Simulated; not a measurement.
# GaHCl2 (singlet): trial inputs and their diagnosis at distance Cl1–Ga2 = 7.155 Å

1 input is run for GaHCl2 (singlet) as typed; the log has to tell whether the result can be used and what must change.

The runs use an electronic-structure code, Gaussian basis; the settings change from run to run.

47 further runs of the same task are left out: 12 for a known fault of the program, 3 for a mislabelled method, 29 that didn't finish, 3 set aside as unsound or not needed.

### 1 What is computed

The geometry derives from a PBE0/def2-TZVP stationary point (not a proven minimum). One bond is set to the value named and the two fragments are kept rigid. No spin-orbit coupling is included. 

4 atoms, charge 0, spin multiplicity 1.

Atoms are counted from 1 here; the program's logs count them from 0.

Bond lengths: Ga2–Cl3 2.129 Å, Ga2–H4 1.545 Å. Angles: Cl3–Ga2–H4 122.3°.

### 2 Attempt 1

in.yaml reads:

```yaml
crystal:
  periodic: [false, false, false]
  atoms:
    - {symbol: Cl, position_ang: [0.000000, -2.595286, 4.982293]}
    - {symbol: Ga, position_ang: [0.000000, 1.232029, -1.063010]}
    - {symbol: Cl, position_ang: [0.000000, 0.093381, -2.861522]}
    - {symbol: H, position_ang: [0.000000, 2.777195, -1.063010]}
basis:
  gaussian: {orbitals: cc-pVDZ}
correlation: {active_space: {window: {electrons: 2, orbitals: 2}, places: [1, 2]}}
```

Launch:

```console
$ dft run in.yaml --threads 1 --pin off --events-out ev --progress --plain --max-ram 2393MiB
```

What it wrote:

```text
Error: invalid value for `correlation.active_space`: name one of window, places and ras
```

It took 0.03 s on 1 thread of Intel Xeon at 2.50GHz, shared host.

Diagnosis: The run was refused. The active space is defined twice. Fix: keep one definition.

### 3 Summary

```tsv
attempt	level	ended	cause	time
1	CASSCF(2,2)/cc-pVDZ	refused	the active space is defined twice	0.03 s
```

1 refused.
